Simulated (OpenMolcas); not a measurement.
# F, step by step

We compute a series of 9 runs (ROHF/cc-pVDZ, CASSCF(7,4)/cc-pVDZ, CASPT2(7,4)/cc-pVDZ, CASPT2[IPEA 0](7,4)/cc-pVDZ, SC-NEVPT2(7,4)/cc-pVDZ, PC-NEVPT2(7,4)/cc-pVDZ, MC-PDFT[tPBE](7,4)/cc-pVDZ, MC-PDFT[ftPBE](7,4)/cc-pVDZ, and more) of F. 

Program for the calculation: OpenMolcas 26.06.

70 further runs of the same task are left out: 70 set aside as unsound or not needed.

## (1) The energy at ROHF/cc-pVDZ (run 1)

Input file step1.inp:

```
&GATEWAY
BasLib=$CurrDir
Coord
1
angstrom
F        0.000000       0.000000       0.000000
Basis=cc-pVDZ
Group=NoSym
&SEWARD
&SCF
UHF
Spin=2
PrOrbitals=1 2
&RASSCF
FileOrb=$Project.UnaOrb
Spin=2
Nactel=1 0 0
Inactive=4
Ras2=1
OutOrbitals=Canonical
OrbListing=NoCore
```

The basis set cc-pVDZ is read from a file made from the Basis Set Exchange's data (not shown).

The run is started by

```
$ export MOLCAS_MEM=1860
$ pymolcas step1.inp > step1.log
```

What it wrote:

```text
--- Start Module: gateway ---
[...]
--- Stop Module: gateway /rc=_RC_ALL_IS_WELL_ ---
[...]
      Basis functions           14
[...]
--- Start Module: scf ---
[...]
       Convergence after   9 Iterations
[...]
::    Total SCF energy                                -99.3752403031
[...]
      Total spin, S                                     0.5010024338
[...]
--- Stop Module: scf /rc=_RC_ALL_IS_WELL_ ---
--- Start Module: rasscf ---
[...]
      Number of active orbitals                  1
[...]
      Spin quantum number                      0.5
[...]
      Active orbitals                            1
[...]
      Number of CSFs                             1
[...]
      Number of root(s) required                 1
[...]
      Convergence after  5 iterations
[...]
      printout of CI-coefficients larger than  0.05 for root  1
      energy=     -99.371862
      conf/sym  1     Coeff  Weight
             1  u   1.00000 1.00000
      Natural orbitals and occupation numbers for root  1
      sym 1:   1.000000
      ************************************************************************************************************************
      *                                                    Final results                                                     *
[...]
::    RASSCF root number  1 Total energy:    -99.37186194
[...]
      Total electronic charge=    9.000000
      Total            charge=   -0.000000
[...]
      Dipole Moment (debye):
      Origin of the operator (angstrom)=    0.0000    0.0000    0.0000
                   X= -9.4986E-17               Y=  1.3886E-16               Z= -1.0239E-15           Total=  1.0376E-15
      Quadrupole Moment (debye*angstrom):
[...]
--- Stop Module: rasscf /rc=_RC_ALL_IS_WELL_ ---
[...]
```

It took 2.2 s on 1 thread of Arm Neoverse V1, shared host; peak memory 0.37 GiB.

## (2) The F atom: a single-point energy at CASSCF(7,4)/cc-pVDZ (run 2)

Input file step2.input:

```
* F CASSCF

&GATEWAY
  BASLIB=$CurrDir
  COORD
  1
  angstrom
  F        0.000000       0.000000       0.000000
  BASIS=cc-pVDZ
  GROUP=NoSym

&SEWARD

&RASSCF
  FILEORB=$CurrDir/step1.RasOrb
  SPIN=2
  NACTEL=7 0 0
  INACTIVE=1
  RAS2=4
  ORBLISTING=NoCore
  ORBAPPEAR=Compact
```

The basis set cc-pVDZ is read from a file made from the Basis Set Exchange's data (not shown).

Run the same way, it converges to -99.37186 Eh (log not shown).

Runs 3 to 8 aren't shown in full; the table further down has their settings and results.

## (3) The F atom: a single-point energy at MRCI(7,4)/cc-pVDZ (run 9)

Input file step9.input:

```
* F MRCI
&gateway
baslib = $CurrDir
coord
1
angstrom
F        0.000000       0.000000       0.000000
basis = cc-pVDZ
group = NoSym
&seward
&rasscf
fileorb = $CurrDir/step2.RasOrb
spin = 2
nactel = 7 0 0
inactive = 1
ras2 = 4
orblisting = NoCore
orbappear = Compact
&motra
lumorb
frozen = 1
&guga
electrons = 7
spin = 2
inactive = 0
active = 4
ciall = 1
&mrci
sdci
```

The basis set cc-pVDZ is read from a file made from the Basis Set Exchange's data (not shown).

Run the same way, it converges to -99.52370 Eh (log not shown).

## (4) All runs side by side

```csv
run,level,active rule,inactive,energy (Eh),dipole moment (D) of the reference,wall time
1,ROHF/cc-pVDZ,–,–,-99.371862,0.00,2.2 s
2,"CASSCF(7,4)/cc-pVDZ",full valence,1,-99.371862,0.00,1.7 s
3,"CASPT2(7,4)/cc-pVDZ",full valence,1,-99.518267,0.00,1.8 s
4,"CASPT2[IPEA 0](7,4)/cc-pVDZ",full valence,1,-99.520017,0.00,1.8 s
5,"SC-NEVPT2(7,4)/cc-pVDZ",full valence,1,-99.499851,0.00,1.7 s
6,"PC-NEVPT2(7,4)/cc-pVDZ",full valence,1,-99.500125,0.00,1.8 s
7,"MC-PDFT[tPBE](7,4)/cc-pVDZ",full valence,1,-99.615401,0.00,1.9 s
8,"MC-PDFT[ftPBE](7,4)/cc-pVDZ",full valence,1,-99.646142,0.00,1.9 s
9,"MRCI(7,4)/cc-pVDZ",full valence,1,-99.523704,0.00,1.8 s
```

## (5) Results

| quantity | value |
| --- | --- |
| F atom, run 9: total energy | -99.52370 Eh |
| F atom, run 9: dipole moment (CASSCF density) | 0.00 D |

Below the ROHF energy at the same shape and in the same basis (cc-pVDZ): CASSCF(7,4) +0.0 mEh; CASPT2(7,4) -146.4 mEh; CASPT2[IPEA 0](7,4) -148.2 mEh; SC-NEVPT2(7,4) -128.0 mEh; PC-NEVPT2(7,4) -128.3 mEh; MRCI(7,4) -151.8 mEh. Active-space methods hold only the correlation inside their space unless a perturbation or CI step follows. All runs together took 16 s, the longest 2.2 s.
